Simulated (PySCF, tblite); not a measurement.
# CH₃NSi: metal-cation adducts, part 2 of 3

tblite 0.8.0 and PySCF 2.14.0. Atoms count from 0. Earlier steps stand in the parts before.

## Step 14: Geometry optimisation at PBE0-D3(BJ)/def2-SVP

This step treats CH3KNSi+, `N#C[SiH3].[K+]`.

Job settings and geometry (Å):

```
{"job": {"xc": "PBE0", "basis": "def2-SVP", "d3": "d3bj", "grid": 1, "kind": "geom"}, "charge": 1, "multiplicity": 1}
N      2.452681     0.108716     0.007213
C      1.308345     0.064832    -0.003131
Si    -0.597517    -0.005299    -0.016129
H     -0.874491    -1.023886    -1.020923
H     -0.967820     1.354013    -0.389481
H     -0.916783    -0.384022     1.354573
K      4.904806     0.200419     0.025292
```

The log of the run:

```text
step   0  E = -983.26848959  max force = 0.037793
step   1  E = -983.27285981  max force = 0.001842
step   2  E = -983.27294270  max force = 0.001488
step   3  E = -983.27295558  max force = 0.000219
optimisation converged
```

It took 8.2 s on 1 thread of Arm Neoverse V1, shared host.

The steps of the relaxation:

```csv
step,energy from step 0 (eV),largest force component (eV/Å)
0,0.0000,1.9434
1,-0.1189,0.0947
2,-0.1212,0.0765
3,-0.1215,0.0113
```

Close pairs (by a distance rule), those that changed most:

| bond | before (Å) | after (Å) | change (Å) |
| --- | --- | --- | --- |
| N0–K6 | 2.454 | 2.671 | +0.217 |
| Si2–H3 | 1.457 | 1.483 | +0.026 |
| Si2–H4 | 1.457 | 1.483 | +0.026 |
| Si2–H5 | 1.457 | 1.483 | +0.026 |
| C1–Si2 | 1.907 | 1.892 | -0.015 |
| N0–C1 | 1.145 | 1.158 | +0.013 |

The end geometry stands in the next job.

```
                         at the end point                 value
  point group (found at 0.08 Å tolerance)                   C3v
rotational constants (GHz, main isotopes)  81.536, 0.852, 0.852
```

## Step 15: Harmonic vibrations (CH₃KNSi+): PBE0-D3(BJ)/def2-SVP

Job settings and geometry (Å):

```
{"job": {"xc": "PBE0", "basis": "def2-SVP", "d3": "d3bj", "grid": 2, "kind": "hessian"}, "charge": 1, "multiplicity": 1}
N      2.450588     0.102654     0.006450
C      1.292863     0.061522    -0.002524
Si    -0.597894    -0.003158    -0.016362
H     -0.944592    -1.030303    -1.028828
H     -1.029048     1.365182    -0.393434
H     -0.982772    -0.383429     1.364796
K      5.119653     0.202240     0.027090
```

The log of the run:

```text
coarse grid: 8048 points
cycle   1  E = -983.2040698157  dE =  1.593e-01  |g| = 3.489e-01  |ddm| = 2.680e+00
cycle   2  E = -983.0835193706  dE =  1.206e-01  |g| = 8.047e-01  |ddm| = 7.484e-01
cycle   3  E = -983.2337528935  dE = -1.502e-01  |g| = 5.059e-02  |ddm| = 5.304e-01
cycle   4  E = -983.2344020705  dE = -6.492e-04  |g| = 1.239e-02  |ddm| = 6.608e-02
cycle   5  E = -983.2344454397  dE = -4.337e-05  |g| = 2.475e-03  |ddm| = 1.579e-02
cycle   6  E = -983.2344473402  dE = -1.900e-06  |g| = 4.413e-04  |ddm| = 3.092e-03
final grid: 62920 points
cycle   7  E = -983.2729684922  dE = -4.485e-06  |g| = 2.106e-03  |ddm| = 9.809e-03
cycle   8  E = -983.2729687366  dE = -2.444e-07  |g| = 1.978e-03  |ddm| = 4.222e-03
cycle   9  E = -983.2729697560  dE = -1.019e-06  |g| = 6.792e-04  |ddm| = 1.997e-03
cycle  10  E = -983.2729698600  dE = -1.040e-07  |g| = 4.466e-05  |ddm| = 4.448e-04
cycle  11  E = -983.2729698605  dE = -5.120e-10  |g| = 1.021e-05  |ddm| = 5.861e-05
cycle  12  E = -983.2729698606  dE = -3.138e-11  |g| = 2.290e-06  |ddm| = 1.993e-05
converged SCF energy = -983.2729698606

mode    cm-1
  1      60.8
  2      60.9
  3     163.1
  4     288.7
  5     288.8
  6     573.4
  7     672.7
  8     672.8
  9     892.9
 10     920.7
 11     920.9
 12    2282.1
 13    2306.7
 14    2306.8
 15    2362.4
ZPE 88.366  H(298)-E 107.979  G(298)-E 11.249 kJ/mol  S 324.43 J/(mol K)
```

It took 1.8 min on 1 thread of Arm Neoverse V1, shared host; peak memory 1.2 GiB.

Zero-point energy 88.37 kJ/mol (xTB gave 83.51).

## Step 16: Single point (CH3KNSi+): wB97X-D3(BJ)/def2-TZVP

Geometry: PBE0-D3(BJ)/def2-SVP.

The job, as its differences from that of step 15:

```diff
@@ -1,2 +1,2 @@
-{"job": {"xc": "PBE0", "basis": "def2-SVP", "d3": "d3bj", "grid": 2, "kind": "hessian"}, "charge": 1, "multiplicity": 1}
+{"job": {"kind": "sp", "xc": "wB97X", "basis": "def2-TZVP", "d3": "d3bj", "grid": 2}, "charge": 1, "multiplicity": 1}
 N      2.450588     0.102654     0.006450
```

The log of the run:

```text
coarse grid: 8048 points
cycle   1  E = -983.9747431522  dE =  1.067e-01  |g| = 4.449e-01  |ddm| = 2.068e+00
cycle   2  E = -983.9416610543  dE =  3.308e-02  |g| = 6.559e-01  |ddm| = 5.304e-01
cycle   3  E = -984.0289828776  dE = -8.732e-02  |g| = 4.025e-02  |ddm| = 2.835e-01
cycle   4  E = -984.0295056009  dE = -5.227e-04  |g| = 1.641e-02  |ddm| = 6.172e-02
cycle   5  E = -984.0295672585  dE = -6.166e-05  |g| = 2.381e-03  |ddm| = 1.639e-02
cycle   6  E = -984.0295704297  dE = -3.171e-06  |g| = 5.473e-04  |ddm| = 3.941e-03
final grid: 62920 points
cycle   7  E = -984.0215627841  dE = -1.526e-05  |g| = 1.276e-03  |ddm| = 1.550e-02
cycle   8  E = -984.0215630415  dE = -2.574e-07  |g| = 6.538e-04  |ddm| = 1.445e-03
cycle   9  E = -984.0215630821  dE = -4.067e-08  |g| = 4.858e-04  |ddm| = 5.318e-04
cycle  10  E = -984.0215631317  dE = -4.953e-08  |g| = 8.690e-05  |ddm| = 2.430e-04
cycle  11  E = -984.0215631337  dE = -2.026e-09  |g| = 1.449e-05  |ddm| = 8.601e-05
converged SCF energy = -984.0215631337
```

Wall time 4.9 s (1 thread of Arm Neoverse V1, shared host); peak memory 0.56 GiB.

## Step 17: Geometry optimisation with GFN2-xTB

This step treats CH3NNaSi+, `N#C[SiH3].[Na+]`.

Job settings and geometry (Å):

```
{"job": {"kind": "relax", "xc": "GFN2-xTB", "basis": "xTB"}, "charge": 1, "multiplicity": 1}
N      2.448200     0.011300    -0.004600
C      1.261700     0.018700    -0.025700
Si    -0.568100    -0.010700    -0.005600
H     -1.027700    -1.004600    -1.022400
H     -1.048900     1.354200    -0.381100
H     -1.051000    -0.360200     1.353200
Na     4.908400     0.267800     0.036400
```

The log of the run:

```text
step      E/eV     max force
  0    -221.13311    5.763
  1    -220.48132   18.683
  2    -221.32205    1.413
  3    -221.33985    0.433
  4    -221.34973    0.358
  5    -221.35544    0.514
  6    -221.37295    0.583
  7    -221.39156    0.759
  8    -221.40842    0.697
  9    -221.42167    0.374
 10    -221.42838    0.244
 11    -221.43122    0.182
 12    -221.43709    0.303
 13    -221.43887    0.227
 14    -221.43994    0.092
 15    -221.44070    0.069
 16    -221.44105    0.058
 17    -221.44112    0.026
 18    -221.44114    0.015
 19    -221.44116    0.021
 20    -221.44119    0.046
 21    -221.44124    0.060
 22    -221.44130    0.048
 23    -221.44133    0.029
 24    -221.44136    0.026
 25    -221.44141    0.062
 26    -221.44150    0.104
 27    -221.44164    0.125
 28    -221.44178    0.093
 29    -221.44184    0.031
 30    -221.44185    0.010
```

Step by step: (the energy doesn't fall at every step)

```
step  energy from step 0 (eV)  largest force (eV/Å)
   0                   0.0000                5.7632
   1                   0.6518               18.6833
   2                  -0.1889                1.4129
   3                  -0.2067                0.4328
   4                  -0.2166                0.3578
   5                  -0.2223                0.5143
   6                  -0.2398                0.5832
   7                  -0.2585                0.7591
   8                  -0.2753                0.6973
   9                  -0.2886                0.3739
  10                  -0.2953                0.2437
  11                  -0.2981                0.1825
  12                  -0.3040                0.3027
  13                  -0.3058                0.2274
  14                  -0.3068                0.0921
  15                  -0.3076                0.0692
  16                  -0.3079                0.0580
  17                  -0.3080                0.0255
  18                  -0.3080                0.0153
  19                  -0.3081                0.0209
  20                  -0.3081                0.0464
  21                  -0.3081                0.0603
  22                  -0.3082                0.0475
  23                  -0.3082                0.0292
  24                  -0.3083                0.0257
  25                  -0.3083                0.0623
  26                  -0.3084                0.1041
  27                  -0.3085                0.1250
  28                  -0.3087                0.0932
  29                  -0.3087                0.0315
  30                  -0.3087                0.0102
```

Distances of close pairs at the start and the end, largest changes first:

```csv
bond,before (Å),after (Å),change (Å)
N0–Na6,2.474,2.152,-0.322
C1–Si2,1.830,1.913,+0.083
N0–C1,1.187,1.146,-0.041
Si2–H4,1.495,1.457,-0.038
Si2–H3,1.494,1.457,-0.037
Si2–H5,1.484,1.457,-0.027
```

The next job starts from the end point, and lists it.

## Step 18: Vibrational analysis with GFN2-xTB

Job settings and geometry (Å):

```
{"job": {"kind": "ir", "xc": "GFN2-xTB", "basis": "xTB"}, "charge": 1, "multiplicity": 1}
N      2.441810     0.087775     0.006073
C      1.296151     0.055981    -0.003979
Si    -0.615600    -0.003441    -0.016686
H     -0.890383    -1.021259    -1.022660
H     -0.975302     1.358785    -0.389258
H     -0.925560    -0.379836     1.356609
Na     4.591554     0.178591     0.020032
```

The log of the run:

```text
mode    cm-1     km/mol
  1      80.7     27.20
  2      80.9     27.20
  3     192.7     21.72
  4     242.9     10.56
  5     243.0     10.60
  6     534.1     55.12
  7     535.4     55.71
  8     537.3     60.77
  9     727.8    151.37
 10     728.7    150.39
 11     753.5    339.67
 12    2331.7      0.96
 13    2341.4    228.04
 14    2342.2    227.07
 15    2343.8     57.42
ZPE 83.835  H(298)-E 104.262  G(298)-E 8.216 kJ/mol  S 322.14 J/(mol K)
```

The strongest bands and the atoms that carry them (share of the mass-weighted mode):

| cm⁻¹ | km/mol | atoms |
| --- | --- | --- |
| 535 | 55.7 | H5 37 %, H3 36 %, C1 17 % |
| 537 | 60.8 | Si2 37 %, N0 34 %, C1 24 % |
| 728 | 151.4 | H3 47 %, H5 45 % |
| 729 | 150.4 | H4 60 %, H5 20 %, H3 17 % |
| 754 | 339.7 | H5 31 %, H3 30 %, H4 30 % |
| 2341 | 228.0 | H4 67 %, H5 23 % |
| 2342 | 227.1 | H3 48 %, H5 42 % |
| 2344 | 57.4 | C1 30 %, H3 27 %, N0 23 %, H5 13 % |

## Step 19: Optimising the geometry at PBE0-D3(BJ)/def2-SVP

This step treats CH3NNaSi+, `N#C[SiH3].[Na+]`.

The job, as its differences from that of step 18:

```diff
@@ -1,2 +1,2 @@
-{"job": {"kind": "ir", "xc": "GFN2-xTB", "basis": "xTB"}, "charge": 1, "multiplicity": 1}
+{"job": {"xc": "PBE0", "basis": "def2-SVP", "d3": "d3bj", "grid": 1, "kind": "geom"}, "charge": 1, "multiplicity": 1}
 N      2.441810     0.087775     0.006073
```

The log of the run:

```text
step   0  E = -545.70539031  max force = 0.033714
step   1  E = -545.70706329  max force = 0.007022
step   2  E = -545.70796119  max force = 0.002163
step   3  E = -545.70802105  max force = 0.000782
step   4  E = -545.70802798  max force = 0.000078
optimisation converged
```

Run time: 7.9 s. Hardware: 1 thread of Arm Neoverse V1, shared host.

Relaxation path:

```csv
step,energy from step 0 (eV),largest force component (eV/Å)
0,0.0000,1.7336
1,-0.0455,0.3611
2,-0.0700,0.1112
3,-0.0716,0.0402
4,-0.0718,0.0040
```

Close pairs (by a distance rule), those that changed most:

```
  bond  before (Å)  after (Å)  change (Å)
N0–Na6       2.152      2.271      +0.119
Si2–H3       1.457      1.483      +0.025
Si2–H5       1.457      1.483      +0.025
Si2–H4       1.457      1.483      +0.025
C1–Si2       1.913      1.898      -0.014
 N0–C1       1.146      1.158      +0.012
```

The final coordinates are the input of the step that follows.

```
                         at the end point                 value
  point group (found at 0.08 Å tolerance)                   C3v
rotational constants (GHz, main isotopes)  81.246, 1.285, 1.285
```

## Step 20: Harmonic vibrations (CH₃NNaSi+): PBE0-D3(BJ)/def2-SVP

Job settings and geometry (Å):

```
{"job": {"xc": "PBE0", "basis": "def2-SVP", "d3": "d3bj", "grid": 2, "kind": "hessian"}, "charge": 1, "multiplicity": 1}
N      2.449413     0.109969     0.009296
C      1.292263     0.063314    -0.001399
Si    -0.604592    -0.012559    -0.018733
H     -0.930512    -1.043671    -1.033066
H     -1.030963     1.355833    -0.397819
H     -0.977231    -0.394849     1.364422
Na     4.718841     0.194288     0.027350
```

The log of the run:

```text
coarse grid: 7256 points
cycle   1  E = -545.6235354705  dE =  2.092e-01  |g| = 3.281e-01  |ddm| = 2.522e+00
cycle   2  E = -545.5220180314  dE =  1.015e-01  |g| = 7.447e-01  |ddm| = 6.912e-01
cycle   3  E = -545.6493866891  dE = -1.274e-01  |g| = 5.231e-02  |ddm| = 4.812e-01
cycle   4  E = -545.6500696985  dE = -6.830e-04  |g| = 1.087e-02  |ddm| = 6.471e-02
cycle   5  E = -545.6501026235  dE = -3.292e-05  |g| = 2.675e-03  |ddm| = 1.475e-02
cycle   6  E = -545.6501048816  dE = -2.258e-06  |g| = 4.977e-04  |ddm| = 3.105e-03
final grid: 61560 points
cycle   7  E = -545.7080103548  dE = -6.436e-06  |g| = 2.053e-03  |ddm| = 9.955e-03
cycle   8  E = -545.7080103305  dE =  2.427e-08  |g| = 2.176e-03  |ddm| = 4.192e-03
cycle   9  E = -545.7080114578  dE = -1.127e-06  |g| = 9.466e-04  |ddm| = 2.207e-03
cycle  10  E = -545.7080116538  dE = -1.961e-07  |g| = 9.582e-05  |ddm| = 6.261e-04
cycle  11  E = -545.7080116560  dE = -2.179e-09  |g| = 1.133e-05  |ddm| = 8.716e-05
cycle  12  E = -545.7080116561  dE = -4.377e-11  |g| = 1.279e-06  |ddm| = 2.097e-05
converged SCF energy = -545.7080116561

mode    cm-1
  1      77.6
  2      77.6
  3     239.7
  4     297.1
  5     297.2
  6     574.8
  7     670.7
  8     670.9
  9     888.7
 10     917.9
 11     918.1
 12    2284.9
 13    2311.4
 14    2311.8
 15    2365.7
ZPE 89.146  H(298)-E 108.219  G(298)-E 14.511 kJ/mol  S 314.30 J/(mol K)
```

Wall time 86 s (1 thread of Arm Neoverse V1, shared host); peak memory 1.1 GiB.

Zero-point energy 89.15 kJ/mol (xTB gave 83.83).

## Step 21: Single point (CH3NNaSi+): wB97X-D3(BJ)/def2-TZVP

Geometry: PBE0-D3(BJ)/def2-SVP.

The job, as its differences from that of step 20:

```diff
@@ -1,2 +1,2 @@
-{"job": {"xc": "PBE0", "basis": "def2-SVP", "d3": "d3bj", "grid": 2, "kind": "hessian"}, "charge": 1, "multiplicity": 1}
+{"job": {"kind": "sp", "xc": "wB97X", "basis": "def2-TZVP", "d3": "d3bj", "grid": 2}, "charge": 1, "multiplicity": 1}
 N      2.449413     0.109969     0.009296
```

The log of the run:

```text
coarse grid: 7256 points
cycle   1  E = -546.3320342856  dE =  1.565e-01  |g| = 4.299e-01  |ddm| = 2.060e+00
cycle   2  E = -546.3079095142  dE =  2.412e-02  |g| = 6.085e-01  |ddm| = 5.067e-01
cycle   3  E = -546.3823192848  dE = -7.441e-02  |g| = 4.898e-02  |ddm| = 2.634e-01
cycle   4  E = -546.3829625476  dE = -6.433e-04  |g| = 1.714e-02  |ddm| = 6.087e-02
cycle   5  E = -546.3830329992  dE = -7.045e-05  |g| = 2.401e-03  |ddm| = 1.848e-02
cycle   6  E = -546.3830361909  dE = -3.192e-06  |g| = 6.551e-04  |ddm| = 3.621e-03
final grid: 61560 points
cycle   7  E = -546.3830675804  dE = -1.688e-05  |g| = 2.180e-03  |ddm| = 1.733e-02
cycle   8  E = -546.3830680469  dE = -4.664e-07  |g| = 1.400e-03  |ddm| = 2.169e-03
cycle   9  E = -546.3830682934  dE = -2.466e-07  |g| = 5.342e-04  |ddm| = 8.882e-04
cycle  10  E = -546.3830683505  dE = -5.708e-08  |g| = 1.845e-04  |ddm| = 2.936e-04
cycle  11  E = -546.3830683584  dE = -7.851e-09  |g| = 1.824e-05  |ddm| = 1.416e-04
converged SCF energy = -546.3830683584
```

Wall time 3.7 s (1 thread of Arm Neoverse V1, shared host); peak memory 0.55 GiB.

## Step 22: Metal-cation adducts: wB97X-D3(BJ)/def2-TZVP

This step combines the energies above: geometries from PBE0-D3(BJ)/def2-SVP, zero-point and thermal terms from PBE0-D3(BJ)/def2-SVP.

Job settings and geometry (Å):

```
{"job": {"kind": "mc", "partners": ["Ag+", "K+", "Na+"], "geom": {"xc": "PBE0", "basis": "def2-SVP", "d3": "d3bj", "grid": 1}, "hess": 1, "level": {"xc": "wB97X", "basis": "def2-TZVP", "d3": "d3bj"}}, "charge": 0, "multiplicity": 1}
N      2.431971     0.017456     0.000726
C      1.272460     0.010038    -0.002719
Si    -0.585576    -0.003109    -0.008799
H     -1.025162    -1.019239    -1.001808
H     -1.045714     1.358072    -0.392435
H     -1.039963    -0.358430     1.361936
```

Output (the driver's rows laid out field by field):

```text
metal-cation adducts, wB97X-D3(BJ)/def2-TZVP // PBE0-D3(BJ)/def2-SVP

row 1
  formula                 CH3AgNSi
  charge                  1
  multiplicity            1
  smiles                  N#C[SiH3].[Ag+]
  kept                    yes
  pieces                  1
  point_group             C3v
  partner                 Ag+
  start_atom              0
  bound_to                0 N 2.122
  nearest                 0 N 2.122
  parent_bonds_kept       yes
  electronic              188.08
  enthalpy                186.33
  free_energy             155.59

row 2
  formula                 CH3KNSi
  charge                  1
  multiplicity            1
  smiles                  N#C[SiH3].[K+]
  kept                    yes
  pieces                  1
  point_group             C3v
  partner                 K+
  start_atom              0
  bound_to                0 N 2.671
  nearest                 0 N 2.671
  parent_bonds_kept       yes
  electronic              102.5
  enthalpy                101.05
  free_energy             72.87

row 3
  formula                 CH3NNaSi
  charge                  1
  multiplicity            1
  smiles                  N#C[SiH3].[Na+]
  kept                    yes
  pieces                  1
  point_group             C3v
  partner                 Na+
  start_atom              0
  bound_to                0 N 2.271
  nearest                 0 N 2.271
  parent_bonds_kept       yes
  electronic              137.41
  enthalpy                135.72
  free_energy             106.48
  partner_charge          0.918
```

Run time: 7.1 min. Hardware: 1 thread of Arm Neoverse V1, shared host.

Some single points behind these values are not shown above.

Energy given off on binding (kJ/mol, gas phase, 298 K for the thermal columns):

| partner | nearest atom | electronic | enthalpy | free energy |
| --- | --- | --- | --- | --- |
| Ag+ | N0, 2.12 Å | 188.1 | 186.3 | 155.6 |
| K+ | N0, 2.67 Å | 102.5 | 101.0 | 72.9 |
| Na+ | N0, 2.27 Å | 137.4 | 135.7 | 106.5 |

## Step 23: Single point (CH₃NSi): B3LYP/aug-cc-pVDZ

Geometry: PBE0-D3(BJ)/def2-SVP.

Job settings and geometry (Å):

```
{"job": {"kind": "sp", "xc": "B3LYP", "basis": "aug-cc-pVDZ", "grid": 2}, "charge": 0, "multiplicity": 1}
N      2.431971     0.017456     0.000726
C      1.272460     0.010038    -0.002719
Si    -0.585576    -0.003109    -0.008799
H     -1.025162    -1.019239    -1.001808
H     -1.045714     1.358072    -0.392435
H     -1.039963    -0.358430     1.361936
```

The log of the run:

```text
coarse grid: 5632 points
cycle   1  E = -384.1204745910  dE =  8.391e-02  |g| = 3.347e-01  |ddm| = 5.800e+00
cycle   2  E = -383.9826006245  dE =  1.379e-01  |g| = 8.314e-01  |ddm| = 1.446e+00
cycle   3  E = -384.1505253002  dE = -1.679e-01  |g| = 6.497e-02  |ddm| = 9.779e-01
cycle   4  E = -384.1515763724  dE = -1.051e-03  |g| = 2.137e-02  |ddm| = 1.845e-01
cycle   5  E = -384.1516981545  dE = -1.218e-04  |g| = 2.308e-03  |ddm| = 4.513e-02
cycle   6  E = -384.1516999186  dE = -1.764e-06  |g| = 3.382e-04  |ddm| = 8.113e-03
final grid: 50248 points
cycle   7  E = -384.1637760340  dE = -3.139e-06  |g| = 1.579e-03  |ddm| = 3.818e-02
cycle   8  E = -384.1637761983  dE = -1.644e-07  |g| = 1.458e-03  |ddm| = 7.786e-03
cycle   9  E = -384.1637768200  dE = -6.217e-07  |g| = 4.211e-04  |ddm| = 3.455e-03
cycle  10  E = -384.1637768553  dE = -3.532e-08  |g| = 1.361e-04  |ddm| = 6.009e-04
cycle  11  E = -384.1637768596  dE = -4.299e-09  |g| = 1.490e-05  |ddm| = 2.273e-04
converged SCF energy = -384.1637768596
```

It took 1.6 s on 1 thread of Arm Neoverse V1, shared host.

## Step 24: Single point (CH₃AgNSi+): B3LYP/aug-cc-pVDZ

Geometry: PBE0-D3(BJ)/def2-SVP.

Job settings and geometry (Å):

```
{"job": {"kind": "sp", "xc": "B3LYP", "basis": "aug-cc-pVDZ", "grid": 2}, "charge": 1, "multiplicity": 1}
N      2.435847     0.103305     0.006877
C      1.280870     0.059804    -0.002742
Si    -0.625979    -0.011269    -0.018412
H     -0.937042    -1.042788    -1.036035
H     -1.030049     1.363310    -0.397250
H     -0.979506    -0.393020     1.369229
Ag     4.556656     0.175838     0.023022
```

The log of the run:

```text
KeyError: 'Element ag (Z=47) not found in basis aug-cc-pVDZ version 1'
```

Run time: 0.01 s. Hardware: 1 thread of Arm Neoverse V1, shared host.

**What went wrong.** The basis aug-cc-pVDZ has no functions for an element of the molecule, so the input was refused before any integral. The remedy is to choose a basis that covers all elements.

## Step 25: Single point (CH₃KNSi+): B3LYP/aug-cc-pVDZ

Geometry: PBE0-D3(BJ)/def2-SVP.

Job settings and geometry (Å):

```
{"job": {"kind": "sp", "xc": "B3LYP", "basis": "aug-cc-pVDZ", "grid": 2}, "charge": 1, "multiplicity": 1}
N      2.450588     0.102654     0.006450
C      1.292863     0.061522    -0.002524
Si    -0.597894    -0.003158    -0.016362
H     -0.944592    -1.030303    -1.028828
H     -1.029048     1.365182    -0.393434
H     -0.982772    -0.383429     1.364796
K      5.119653     0.202240     0.027090
```

The log of the run:

```text
KeyError: 'Element k (Z=19) not found in basis aug-cc-pVDZ version 1'
```

Run time: 0.01 s. Hardware: 1 thread of Arm Neoverse V1, shared host.

Diagnosis: The basis aug-cc-pVDZ has no functions for an element of the molecule, so the input was refused before any integral. Cure: choose a basis that covers all elements.

## Step 26: Single point (CH₃NNaSi+): B3LYP/aug-cc-pVDZ

Geometry: PBE0-D3(BJ)/def2-SVP.

Job settings and geometry (Å):

```
{"job": {"kind": "sp", "xc": "B3LYP", "basis": "aug-cc-pVDZ", "grid": 2}, "charge": 1, "multiplicity": 1}
N      2.449413     0.109969     0.009296
C      1.292263     0.063314    -0.001399
Si    -0.604592    -0.012559    -0.018733
H     -0.930512    -1.043671    -1.033066
H     -1.030963     1.355833    -0.397819
H     -0.977231    -0.394849     1.364422
Na     4.718841     0.194288     0.027350
```

The log of the run:

```text
coarse grid: 7256 points
cycle   1  E = -546.2667668341  dE =  2.640e-01  |g| = 3.592e-01  |ddm| = 6.420e+00
cycle   2  E = -546.1262902058  dE =  1.405e-01  |g| = 8.585e-01  |ddm| = 1.628e+00
cycle   3  E = -546.2965586484  dE = -1.703e-01  |g| = 7.267e-02  |ddm| = 9.777e-01
cycle   4  E = -546.2978423730  dE = -1.284e-03  |g| = 1.535e-02  |ddm| = 2.148e-01
cycle   5  E = -546.2979095691  dE = -6.720e-05  |g| = 3.771e-03  |ddm| = 4.782e-02
cycle   6  E = -546.2979142927  dE = -4.724e-06  |g| = 6.756e-04  |ddm| = 1.097e-02
final grid: 61560 points
cycle   7  E = -546.3070625187  dE = -5.417e-06  |g| = 2.276e-03  |ddm| = 5.695e-02
cycle   8  E = -546.3070580452  dE =  4.473e-06  |g| = 5.057e-03  |ddm| = 1.088e-02
cycle   9  E = -546.3070638733  dE = -5.828e-06  |g| = 7.488e-04  |ddm| = 6.258e-03
cycle  10  E = -546.3070640120  dE = -1.388e-07  |g| = 9.758e-05  |ddm| = 1.519e-03
cycle  11  E = -546.3070640144  dE = -2.389e-09  |g| = 2.461e-05  |ddm| = 2.702e-04
converged SCF energy = -546.3070640144
```

Run time: 3.5 s. Hardware: 1 thread of Arm Neoverse V1, shared host; peak memory 0.54 GiB.

(Continued in part 3 of 3.)
